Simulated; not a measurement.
# Cu2SnO: what a guessed cell relaxes into

Aim: relax a trial structure of Cu2SnO and see where it ends.

Program: an electronic-structure code. Level of theory: DFT PBE, scalar-relativistic, plane waves, PAW. These are calculated values, not measurements.

## (1) The structure to begin with

Symmetry: P-6m2, No. 187, hexagonal system. The conventional cell has a = 2.975 Å, b = 2.975 Å, c = 7.537 Å, α = 90.00°, β = 90.00°, γ = 120.00°. Around Cu (site symmetry 3m) lie 3 Sn at 2.24 Å and 1 Cu at 2.86 Å and 3 O at 2.90 Å. Sn (site symmetry -6m2) is surrounded by 6 Cu at 2.24 Å. O (site symmetry -6m2) is surrounded by 6 Cu at 2.90 Å and 6 O at 2.98 Å.

Coordinates:

```
Cu Sn O
1.0
     2.97541    0.00000    0.00000
    -1.48771    2.57678    0.00000
     0.00000    0.00000    7.53710
Cu Sn O
2 1 1
Direct
  0.66667 0.33333 0.18978
  0.66667 0.33333 0.81022
  0.00000 0.00000 0.00000
  0.00000 0.00000 0.50000
```

Recipe of the guess: species swapped into a database cell of TaInSe2 (P-6m2, No. 187), with Sn on the Ta sites, O on the In sites and Cu on the Se sites. Lengths come from tabulated atomic sizes and are only a guess.

## (2) A first look at the guess

The input, input.yaml:

```yaml
crystal:
  lattice:
    - [2.97541388, 0.0, 0.0]
    - [-1.48770694, 2.57678401, 0.0]
    - [0.0, 0.0, 7.53709642]
  atoms:
    - { symbol: Cu, position: [0.66666667, 0.33333333, 0.18978138], spin: 1.0 }
    - { symbol: Cu, position: [0.66666667, 0.33333333, 0.81021862], spin: 1.0 }
    - { symbol: Sn, position: [0.0, 0.0, 0.0] }
    - { symbol: O, position: [0.0, 0.0, 0.5] }
basis:
  ecutwfc: 420
kpoints:
  mp_grid: { grid: [6, 6, 2] }
hamiltonian:
  xc: pbe
scf:
  occupations: { method: gaussian, width: 0.1 }
  lower_state_search: "off"
output:
  forces: true
  stress: true
  eigenvalues: true
  populations: true
magnetization:
  spin_polarized: true
```

Launch:

```console
$ dft run input.yaml --threads 1 --pin off --max-ram 2560MiB --backend cpu --events-out ev --progress --plain --runs-dir out
```

Output, cut to the lines that bear on the results:

```text
[...]
SCF converged after 22 iterations
Magnetization: 1.2844 μB (29.6422 up, 28.3578 down)
Absolute magnetization: 1.4343 μB (∫|ρ↑−ρ↓|, with the PAW one-centre terms)
Spin contamination: 0.0466 ħ² per cell (⟨S²⟩ above its minimum at these occupations)
Per-site moments (μB) at R_I (Å): [(0.019339545513013843, 0.9221082072832992), (0.01933954551301381, 0.9221082072832992), (0.009385605214676967, 0.9221082072832992), (1.2603338796732164, 1.1968162491256806)]
Free energy (F): -19832.689563 eV
[...]
E sigma→0 (E₀):  -19832.685718 eV
Entropy (-TS):   -0.007690 eV (-1.922 meV/atom)
Fermi energy:    12.361981 eV
[...]
--- Forces (eV/Å), atoms counted from 1 ---
  atom   1  Cu     0.00000000    -0.00000000     8.22979301
  atom   2  Cu     0.00000000    -0.00000000    -8.22979301
  atom   3  Sn    -0.00000000     0.00000000     0.00000000
  atom   4  O      0.00000000    -0.00000000     0.00000000
[...]
--- Stress (GPa, compression-positive) ---
       48.406252       0.000000      -0.000000
        0.000000      48.406252      -0.000000
       -0.000000      -0.000000      45.418155
  P = ⅓ Tr σ = 47.4102 GPa (474.102 kbar)
--- Band table (eV; the first three rows and the last of 28) ---
[...]
--- Löwdin populations: 4 sites ---
  site symbol       q [e]    m [muB]
     0     Cu     18.2881    -0.0171
     1     Cu     18.2881    -0.0171
     2     Sn     14.6234     0.0506
     3      O      6.4948     1.2793
  spilling = 0.005268 (of n_electrons = 58.000000)
```

Run time: 5.6 s. Hardware: 1 thread of Intel Xeon 6975P-C (Granite Rapids), shared host; peak memory 0.4 GiB.

Per atom:

```csv
atom,moment in the atom's sphere (μB),Löwdin electrons
Cu1,0.02,18.29
Cu2,0.02,18.29
Sn3,0.01,14.62
O4,1.26,6.49
```

The Löwdin counts miss 0.31 of the 58 electrons, which the atomic orbitals do not span, so they are no charges.

The probe gives pressure 47.4 GPa, largest force 8.23 eV/Å, gap on this mesh none (metal). A cheap, loose relaxation comes first.

## (3) Coarse relaxation

Changes to input.yaml since step 2:

```diff
@@ -26 +26,6 @@
   spin_polarized: true
+relax:
+  adjacent_minimum: "off"
+  f_tol: 0.04
+  max_steps: 70
+  cell: { stress_tol: 0.4 }
```

Launch:

```console
$ dft run input.yaml --threads 1 --pin off --max-ram 2560MiB --backend cpu --events-out ev --progress --plain --runs-dir out
```

Output:

```text
Warning: RAYON_NUM_THREADS=1 ignored (pool sized by the plan → 1); use --threads N
Engine: dft, x86_64-unknown-linux-gnu
Pseudopotentials: kind: paw
Pseudopotential: Cu, paw, valence charge 19, recommended cutoff 420 eV (normal), Cu.paw
Pseudopotential: Sn, paw, valence charge 14, recommended cutoff 420 eV (normal), Sn.paw
Pseudopotential: O, paw, valence charge 6, recommended cutoff 420 eV (normal), O.paw
Functional definition: PBE
  parameter kappa = 0.804
  parameter beta = 0.06672455060314922
  exchange = pbe_x(kappa = kappa, mu = beta*pi^2/3)
  correlation = pbe_c(beta = beta)
Crystal: 4 atoms, lattice volume = 57.787 Å³
Basis set: ecut = 420 eV, 1093 PW (Γ), exchange–correlation on 40×40×108 points (8 copies of the dense FFT grid, shifted against one another)
Bands: 36, of which v1, the nominal top of the filled ones, is band 29 counted from 1 (28 counted from 0)
Symmetry: 12 space group operations
Space group: P-6m2 (ITA 187), of the structure as read, at distance tolerance 3.9e-5 Å
Magnetic group: BNS 187.209 (UNI 1439), of the structure as read, at distance tolerance 3.9e-5 Å
k-points: 14 of 72 (time reversal used)
Non-local potential: Cu, projectors of the file, l = 0: 3, l = 1: 2, l = 2: 3, l = 3: 1
Non-local potential: Sn, projectors of the file, l = 0: 2, l = 1: 2, l = 2: 2, l = 3: 2
Non-local potential: O, projectors of the file, l = 0: 2, l = 1: 2, l = 2: 1
PAW form: soft (Blöchl's): semilocal exchange-correlation on the pseudo side does not see the compensation charge
PAW one-centre angular grid: Cu, 590 points (default); XC on 64 Gauss nodes
PAW one-centre angular grid: Sn, 590 points (default); XC on 64 Gauss nodes
PAW one-centre angular grid: O, 110 points (default); XC on 64 Gauss nodes
Initial density: superposition of atomic densities (chi_scale 0.1, normalization cell, long waves of neutral atoms (reshape's long-wave potential 2.27 eV rms, cloud 1.98 Å wide))
Starting moments: Σ|m| = 2 μB on 2 of 4 sites
Initial wavefunctions: pseudopotential atomic-orbital guess
Functional: x = pbe(κ = 0.804, μ = 0.2195149727645171), c = pbe(β = 0.06672455060314922)
SCF iter   1: F=—  HF=-19835.337084 eV  |F-HF|=—  |Δ(HF+E_count)|=         —  Δρ=1.40e-1 (↑1.20e-1 ↓1.40e-1)  dr2=5.44e1  dr2_m=3.64e0  M=0.174 μB ∫|m|=0.248 μB  β_m=0.30  ethr=3.10e-3  ⟨swp⟩=8.1  Hψ=4641  notcnv=0  defer=2
preconditioner: auto → Kerker (q_TF=auto, 2.730 Å⁻¹)  [metal: Δε(μ)=0.068 eV  Ē_g=14.895 eV  σ=0.100 eV  W_gap=0.36  n_scr=24 (ndim 8)  ℏωp=31.7 eV  f_vac=0.108  D(μ)=2.64/eV (n_scr^D=24)]
spin=Collinear: Kerker preconditioning applied to the charge; magnetization (m = ρ↑ − ρ↓) channel mixes plain (no charge-response kernel on spin).
SCF iter   2: F=—  HF=-19832.542446 eV  |F-HF|=—  |Δ(HF+E_count)|=    2.79e0  Δρ=9.22e-2 (↑9.22e-2 ↓3.86e-2)  dr2=3.14e0  dr2_m=1.71e0  M=0.160 μB ∫|m|=0.259 μB  β_m=0.30  ethr=3.10e-3  ⟨swp⟩=3.1  Hψ=1970  notcnv=0  defer=53
SCF iter   3: F=—  HF=-19832.398317 eV  |F-HF|=—  |Δ(HF+E_count)|=   1.44e-1  Δρ=4.82e-2 (↑4.73e-2 ↓4.82e-2)  dr2=1.46e0  dr2_m=1.07e0  M=0.096 μB ∫|m|=0.207 μB  β_m=0.30  ethr=3.10e-3  ⟨swp⟩=2.1  Hψ=1695  notcnv=0  defer=45
SCF iter   4: F=—  HF=-19832.360241 eV  |F-HF|=—  |Δ(HF+E_count)|=   3.81e-2  Δρ=3.82e-2 (↑3.82e-2 ↓2.74e-2)  dr2=4.24e-1  dr2_m=5.15e-1  M=0.174 μB ∫|m|=0.211 μB  β_m=0.30  ethr=2.52e-3  ⟨swp⟩=2.0  Hψ=1343  notcnv=0  defer=44
SCF iter   5: F=—  HF=-19832.308119 eV  |F-HF|=—  |Δ(HF+E_count)|=   5.21e-2  Δρ=2.64e-2 (↑2.64e-2 ↓2.23e-2)  dr2=7.64e-2  dr2_m=2.92e-1  M=0.174 μB ∫|m|=0.206 μB  β_m=0.30  ethr=7.31e-4  ⟨swp⟩=2.6  Hψ=1600  notcnv=0  defer=44
SCF iter   6: F=—  HF=-19832.310984 eV  |F-HF|=—  |Δ(HF+E_count)|=   2.86e-3  Δρ=2.11e-2 (↑1.50e-2 ↓2.11e-2)  dr2=6.29e-2  dr2_m=1.70e-1  M=0.266 μB ∫|m|=0.277 μB  β_m=0.30  ethr=1.32e-4  ⟨swp⟩=2.0  Hψ=1384  notcnv=0  defer=44
Mixer restart at iter 6: flushing history
spin-set hold released at iteration 6 (site moments contracting): the magnetisation degrees of freedom join the quasi-Newton model from the next iteration; the mixer history was flushed
SCF iter   7: F=—  HF=-19832.325790 eV  |F-HF|=—  |Δ(HF+E_count)|=   1.48e-2  Δρ=1.63e-2 (↑1.63e-2 ↓1.51e-2)  dr2=1.21e-2  dr2_m=1.28e-1  M=0.353 μB ∫|m|=0.365 μB  β_m=0.65  ethr=1.08e-4  ⟨swp⟩=1.4  Hψ=1145  notcnv=0  defer=44
SCF iter   8: F=—  HF=-19832.397727 eV  |F-HF|=—  |Δ(HF+E_count)|=   7.19e-2  Δρ=2.28e-2 (↑8.40e-3 ↓2.28e-2)  dr2=2.56e-1  dr2_m=1.15e-1  M=0.643 μB ∫|m|=0.661 μB  β_m=0.73  ethr=2.08e-5  ⟨swp⟩=2.4  Hψ=1698  notcnv=0  defer=44
SCF iter   9: F=—  HF=-19832.550681 eV  |F-HF|=—  |Δ(HF+E_count)|=   1.53e-1  Δρ=2.45e-2 (↑2.45e-2 ↓2.32e-2)  dr2=3.78e-2  dr2_m=2.91e-1  M=1.207 μB ∫|m|=1.254 μB  β_m=0.91  ethr=2.08e-5  ⟨swp⟩=2.5  Hψ=2274  notcnv=0  defer=49
SCF iter  10: F=—  HF=-19832.715399 eV  |F-HF|=—  |Δ(HF+E_count)|=   1.65e-1  Δρ=1.99e-2 (↑1.27e-2 ↓1.99e-2)  dr2=3.08e-1  dr2_m=9.31e-2  M=1.287 μB ∫|m|=1.398 μB  β_m=0.35  ethr=2.08e-5  ⟨swp⟩=2.9  Hψ=2293  notcnv=0  defer=49
SCF iter  11: F=—  HF=-19832.725684 eV  |F-HF|=—  |Δ(HF+E_count)|=   1.03e-2  Δρ=1.11e-2 (↑2.13e-3 ↓1.11e-2)  dr2=2.53e-1  dr2_m=1.28e-2  M=1.297 μB ∫|m|=1.455 μB  β_m=0.67  ethr=2.08e-5  ⟨swp⟩=2.4  Hψ=2100  notcnv=0  defer=54
SCF iter  12: F=—  HF=-19832.714585 eV  |F-HF|=—  |Δ(HF+E_count)|=   1.11e-2  Δρ=8.42e-3 (↑4.19e-3 ↓8.42e-3)  dr2=1.67e-1  dr2_m=7.66e-3  M=1.292 μB ∫|m|=1.459 μB  β_m=0.52  ethr=2.08e-5  ⟨swp⟩=1.8  Hψ=1265  notcnv=0  defer=54
SCF iter  13: F=—  HF=-19832.643735 eV  |F-HF|=—  |Δ(HF+E_count)|=   7.08e-2  Δρ=1.57e-2 (↑1.35e-2 ↓1.57e-2)  dr2=2.72e-2  dr2_m=1.09e-1  M=1.266 μB ∫|m|=1.367 μB  β_m=0.61  ethr=2.08e-5  ⟨swp⟩=2.8  Hψ=1543  notcnv=0  defer=54
SCF iter  14: F=—  HF=-19832.693757 eV  |F-HF|=—  |Δ(HF+E_count)|=   5.00e-2  Δρ=5.07e-3 (↑2.53e-3 ↓5.07e-3)  dr2=4.44e-2  dr2_m=3.06e-3  M=1.289 μB ∫|m|=1.455 μB  β_m=0.70  ethr=2.08e-5  ⟨swp⟩=2.5  Hψ=1784  notcnv=0  defer=54
SCF iter  15: F=—  HF=-19832.665485 eV  |F-HF|=—  |Δ(HF+E_count)|=   2.83e-2  Δρ=9.02e-3 (↑9.02e-3 ↓8.57e-3)  dr2=3.85e-4  dr2_m=4.08e-2  M=1.296 μB ∫|m|=1.492 μB  β_m=0.75  ethr=2.08e-5  ⟨swp⟩=2.8  Hψ=1608  notcnv=0  defer=54
SCF iter  16: F=—  HF=-19832.689652 eV  |F-HF|=—  |Δ(HF+E_count)|=   2.42e-2  Δρ=1.23e-3 (↑1.23e-3 ↓9.87e-4)  dr2=3.24e-3  dr2_m=1.63e-4  M=1.275 μB ∫|m|=1.420 μB  β_m=0.88  ethr=6.64e-7  ⟨swp⟩=3.5  Hψ=2114  notcnv=0  defer=55
SCF iter  17: F=—  HF=-19832.689554 eV  |F-HF|=—  |Δ(HF+E_count)|=   9.84e-5  Δρ=5.63e-4 (↑2.33e-4 ↓5.63e-4)  dr2=3.54e-4  dr2_m=7.06e-5  M=1.285 μB ∫|m|=1.434 μB  β_m=0.94  ethr=6.64e-7  ⟨swp⟩=2.0  Hψ=1485  notcnv=0  defer=55
SCF iter  18: F=—  HF=-19832.689559 eV  |F-HF|=—  |Δ(HF+E_count)|=   4.68e-6  Δρ=1.83e-4 (↑9.63e-5 ↓1.83e-4)  dr2=4.82e-5  dr2_m=2.33e-6  M=1.284 μB ∫|m|=1.433 μB  β_m=0.94  ethr=6.11e-7  ⟨swp⟩=1.6  Hψ=1036  notcnv=0  defer=55
SCF iter  19: F=—  HF=-19832.689574 eV  |F-HF|=—  |Δ(HF+E_count)|=   1.55e-5  Δρ=2.21e-4 (↑1.80e-4 ↓2.21e-4)  dr2=6.09e-5  dr2_m=1.49e-6  M=1.285 μB ∫|m|=1.434 μB  β_m=0.94  ethr=8.31e-8  ⟨swp⟩=2.0  Hψ=1419  notcnv=0  defer=55
SCF iter  20: F=—  HF=-19832.689565 eV  |F-HF|=—  |Δ(HF+E_count)|=   9.11e-6  Δρ=1.11e-4 (↑7.90e-5 ↓1.11e-4)  dr2=1.53e-5  dr2_m=5.57e-7  M=1.285 μB ∫|m|=1.434 μB  β_m=0.97  ethr=8.31e-8  ⟨swp⟩=2.0  Hψ=1171  notcnv=0  defer=55
SCF iter  21: F=—  HF=-19832.689563 eV  |F-HF|=—  |Δ(HF+E_count)|=   1.90e-6  Δρ=2.05e-5 (↑1.71e-5 ↓2.05e-5)  dr2=5.49e-7  dr2_m=3.98e-9  M=1.284 μB ∫|m|=1.434 μB  β_m=0.80  ethr=2.63e-8  ⟨swp⟩=2.1  Hψ=1213  notcnv=0  defer=55
SCF iter  22: F=-19832.689563 eV  HF=-19832.689563 eV  |F-HF|=2.27e-9  |Δ(HF+E_count)|=   1.51e-7  Δρ=3.17e-6 (↑3.17e-6 ↓2.39e-6)  dr2=1.68e-8  dr2_m=4.83e-10  M=1.284 μB ∫|m|=1.434 μB  ethr=1.72e-10  ⟨swp⟩=9.6  Hψ=4727  notcnv=0
SCF 1 converged in 22 iterations: F = -19832.689563 eV  dr2 = 1.68e-8
relax step   1: F+E_penalty+E_count = -19832.68956303 eV  Δ(F+E_penalty+E_count) = +0.000e0 eV  max|allowed force component| = 8.230e0 eV/Å  Δτ_max = 0.0000 Å  P = +47.410 GPa  Ω = 57.787 Å³  (22 SCF iters, dr2 threshold 1.00e-7 eV, accepted)
[... from here on, the SCF cycles and remarks between the steps are left out ...]
relax step   2: F+E_penalty+E_count = -19835.82382691 eV  Δ(F+E_penalty+E_count) = -3.134e0 eV  max|allowed force component| = 4.319e0 eV/Å  Δτ_max = 0.1947 Å  P = +14.557 GPa  Ω = 61.975 Å³  energy of the carried Pulay correction = -9.450e-3 eV  (12 SCF iters, dr2 threshold 4.00e-7 eV, accepted)
relax step   3: F+E_penalty+E_count = -19837.24889044 eV  Δ(F+E_penalty+E_count) = -1.425e0 eV  max|allowed force component| = 3.126e0 eV/Å  Δτ_max = 0.1945 Å  P = +3.523 GPa  Ω = 61.175 Å³  energy of the carried Pulay correction = -7.697e-3 eV  (13 SCF iters, dr2 threshold 4.00e-7 eV, accepted)
relax step   4: F+E_penalty+E_count = -19838.38541597 eV  Δ(F+E_penalty+E_count) = -1.137e0 eV  max|allowed force component| = 2.590e0 eV/Å  Δτ_max = 0.1947 Å  P = -1.290 GPa  Ω = 59.176 Å³  energy of the carried Pulay correction = -3.209e-3 eV  (14 SCF iters, dr2 threshold 4.00e-7 eV, accepted)
relax step   5: F+E_penalty+E_count = -19839.33787605 eV  Δ(F+E_penalty+E_count) = -9.525e-1 eV  max|allowed force component| = 1.644e0 eV/Å  Δτ_max = 0.1949 Å  P = -0.614 GPa  Ω = 56.815 Å³  energy of the carried Pulay correction = +2.293e-3 eV  (13 SCF iters, dr2 threshold 4.00e-7 eV, accepted)
relax step   6: F+E_penalty+E_count = -19839.52108152 eV  Δ(F+E_penalty+E_count) = -1.832e-1 eV  max|allowed force component| = 1.052e0 eV/Å  Δτ_max = 0.0664 Å  P = -0.534 GPa  Ω = 56.904 Å³  energy of the carried Pulay correction = +2.081e-3 eV  (11 SCF iters, dr2 threshold 4.00e-7 eV, accepted)
relax step   7: F+E_penalty+E_count = -19839.64909417 eV  Δ(F+E_penalty+E_count) = -1.280e-1 eV  max|allowed force component| = 1.610e-1 eV/Å  Δτ_max = 0.0904 Å  P = -0.590 GPa  Ω = 57.698 Å³  energy of the carried Pulay correction = +2.077e-4 eV  (12 SCF iters, dr2 threshold 4.00e-7 eV, accepted)
relax step   8: F+E_penalty+E_count = -19839.65526239 eV  Δ(F+E_penalty+E_count) = -6.168e-3 eV  max|allowed force component| = 4.065e-2 eV/Å  Δτ_max = 0.0142 Å  P = -0.433 GPa  Ω = 57.835 Å³  energy of the carried Pulay correction = -1.130e-4 eV  (8 SCF iters, dr2 threshold 4.00e-7 eV, accepted)
relax step   9: F+E_penalty+E_count = -19839.65729747 eV  Δ(F+E_penalty+E_count) = -2.035e-3 eV  max|allowed force component| = 1.453e-2 eV/Å  Δτ_max = 0.0107 Å  P = +0.084 GPa  Ω = 57.514 Å³  energy of the carried Pulay correction = +6.387e-4 eV  (9 SCF iters, dr2 threshold 4.00e-7 eV, accepted)
relax step  10: F+E_penalty+E_count = -19839.66867801 eV  Δ(F+E_penalty+E_count) = -1.138e-2 eV  max|allowed force component| = 1.222e-2 eV/Å  Δτ_max = 0.0000 Å  P = +0.280 GPa  Ω = 57.514 Å³  stress off target by 4.86e-1 GPa  SCF on the basis re-selected at this cell (its energy is not comparable with the rows above)  (9 SCF iters)
relax step  11: F+E_penalty+E_count = -19839.66904313 eV  Δ(F+E_penalty+E_count) = -3.651e-4 eV  max|allowed force component| = 8.075e-3 eV/Å  Δτ_max = 0.0001 Å  P = +0.070 GPa  Ω = 57.683 Å³  energy of the carried Pulay correction = -3.282e-4 eV  (8 SCF iters, dr2 threshold 4.00e-7 eV, accepted)
relax step  12: F+E_penalty+E_count = -19839.66923502 eV  Δ(F+E_penalty+E_count) = -1.919e-4 eV  max|allowed force component| = 8.244e-3 eV/Å  Δτ_max = 0.0000 Å  P = +0.078 GPa  Ω = 57.683 Å³  stress off target by 1.04e-1 GPa  SCF on the basis re-selected at this cell (its energy is not comparable with the rows above)  (4 SCF iters)
basis re-selected at this cell: Δ(F+E_penalty+E_count) = -1.919e-4 eV, ΔP = +0.008 GPa vs the last step (what re-selecting the basis moved, of the pressure what is left beyond the Pulay correction that the steps carried, after the strain that the cell walked since its last selection, with what the two solves' SCF thresholds leave and, on support functions, any second-order correction that the steps lacked; it is no measure of the basis error at this ecutwfc). This SCF's stress stands 1.04e-1 GPa from its target on what of the cell is left free (relax.cell.stress_tol is 4.00e-1 GPa) and its largest allowed force component is 8.24e-3 eV/Å (relax.f_tol is 4.00e-2 eV/Å): within both
SCF converged after 4 iterations
Magnetization: 0.0000 μB (29.0000 up, 29.0000 down)
Absolute magnetization: 0.0000 μB (∫|ρ↑−ρ↓|, with the PAW one-centre terms)
Spin contamination: 0.0000 ħ² per cell (⟨S²⟩ above its minimum at these occupations)
Per-site moments (μB) at R_I (Å): [(-9.181624687147116e-9, 0.9095274472720446), (-9.181624924263898e-9, 0.9095274472720449), (1.5531462489656863e-8, 1.145959901707685), (-1.5393840248210975e-7, 0.9095274472720446)]
Free energy (F): -19839.669235 eV
Harris-Foulkes:  -19839.669235 eV  (|F-HF|=1.54e-9)
Internal energy: -19839.661709 eV  (E = F + TS)
E sigma→0 (E₀):  -19839.665472 eV
Entropy (-TS):   -0.007526 eV (-1.882 meV/atom)
Fermi energy:    12.738955 eV
--- Per-component energies (eV) ---
  E_band       = -880.984627
  E_kinetic    = 957.939956
  E_local      = -10714.301235  (includes V_loc(G=0)·N_el)
  E_nonlocal   = 813.408667
  E_hartree    = 4899.561853
  E_xc         = -632.165117
  E_vxc        = -416.935243  (∫ρ·V_xc dr)
  E_paw        = -7633.837773  (= ΣΔE_a)
  E_vpaw       = -1320.227420  (= ΣTr[D̂ρ^β])
  E_aug_tail   = 0.002916  (compensation charges beyond the density's cutoff)
  E_ewald      = -7530.270976
  E_smearing   = -0.007526  (= −TS)
  E_closure    = 0.000000  (closes the sum)
  Σ components = -19839.669235   (vs F -19839.669235, Δ=0.00e0)
--- Forces (eV/Å), atoms counted from 1 ---
  atom   1  Cu     0.00000000    -0.00000000    -0.00824383
  atom   2  Cu     0.00000000    -0.00000000     0.00824383
  atom   3  Sn     0.00000000    -0.00000000    -0.00000000
  atom   4  O      0.00000000     0.00000000     0.00000000
  max |Σ_I F_I| component: 2.91e-16 eV/Å
--- Stress (GPa, compression-positive) ---
        0.103713      -0.000000      -0.000000
        0.000000       0.103713      -0.000000
       -0.000000      -0.000000       0.026903
  P = ⅓ Tr σ = 0.0781 GPa (0.781 kbar)
--- Band table (eV; the first three rows and the last of 28) ---
  k-point 0 ↑: bands = ["-99.2915", "-99.2878", "-56.8354", "-56.7938", "-56.6182", "-56.6182", "-56.6145", "-56.6145", "-8.8472", "-8.8472", "-8.8423", "-8.6702", "-8.6702", "-5.3033", "1.8026", "6.0041", "8.9770", "8.9770", "9.6879", "9.8837", "10.3705", "10.3705", "10.5771", "10.5771", "10.8395", "10.8395", "11.9939", "12.5117", "12.5117", "13.1144", "20.3076", "21.1998", "21.1998", "21.7925", "24.0528", "24.4035"]
[... 3 lines left out ...]
--- Relaxed structure (10 steps of the walk, 10 accepted, 2 SCFs on fresh bases) ---
  F+E_penalty+E_count = -19839.66923502 eV   max|allowed force component| = 8.244e-3 eV/Å   (the final SCF, on the basis selected at the relaxed cell)
  cell:  # Å, volume = 57.6827 Å³
    - [3.1624948891675793, 1.0385082091532737e-17, 2.9473140614080346e-18]
    - [-1.5812474445837896, 2.738800913357576, -1.4736570307040163e-18]
    - [7.465916051748877e-18, 2.6908238667839402e-33, 6.659714811182915]
  atoms:
    - { symbol: Cu, position: [0.6666666666666666, 0.3333333333333333, 0.3143965690627039] }
    - { symbol: Cu, position: [0.6666666666666666, 0.3333333333333333, 0.6856034309372961] }
    - { symbol: Sn, position: [-9.251858607474686e-18, -1.8503717008154222e-17, -5.753951453286555e-20] }
    - { symbol: O, position: [-9.25185860747469e-18, -1.8503717008154222e-17, 0.49999999999999994] }
--- Löwdin populations: 4 sites ---
  site symbol       q [e]    m [muB]
     0     Cu     18.2483     0.0000
     1     Cu     18.2483     0.0000
     2     Sn     14.2259     0.0000
     3      O      6.9902    -0.0000
  spilling = 0.004952 (of n_electrons = 58.000000)
```

It took 43 s on 1 thread of Intel Xeon 6975P-C (Granite Rapids), shared host; peak memory 0.41 GiB.

The steps of the relaxation:

```csv
step,energy from step 1 (eV/cell),largest force component (eV/Å),pressure (GPa),volume (Å³)
1,0.0000,8.2298,47.41,57.79
2,-3.1343,4.3193,14.56,61.97
3,-4.5593,3.1258,3.52,61.17
4,-5.6959,2.5899,-1.29,59.18
5,-6.6483,1.6444,-0.61,56.81
6,-6.8315,1.0520,-0.53,56.90
7,-6.9595,0.1610,-0.59,57.70
8,-6.9657,0.0406,-0.43,57.84
9,-6.9677,0.0145,0.08,57.51
10,-6.9791,0.0122,0.28,57.51
11,-6.9795,0.0081,0.07,57.68
12,-6.9797,0.0082,0.08,57.68
```

Step 1 is the start. Steps 10, 12 each repeat the geometry before them on a plane-wave basis chosen anew, so the energy can jump there without any move.

|  | before | after | change |
| --- | --- | --- | --- |
| a (Å) | 2.975 | 3.162 | +6.3 % |
| b (Å) | 2.975 | 3.162 | +6.3 % |
| c (Å) | 7.537 | 6.660 | -11.6 % |
| volume (Å³/atom) | 14.45 | 14.42 | -0.2 % |
| shortest distance (Å) | 2.235 | 2.205 | -1.4 % |
| space group (0.01 Å) | P-6m2 | P-6m2 | same |

Forces and stress were held to the start's 12 operations: a distortion of lower symmetry was not tested.

Per atom:

```csv
atom,Löwdin electrons
Cu1,18.25
Cu2,18.25
Sn3,14.23
O4,6.99
```

The Löwdin counts miss 0.29 of the 58 electrons, which the atomic orbitals do not span, so they are no charges.

(Continued in part 2 of 2.)
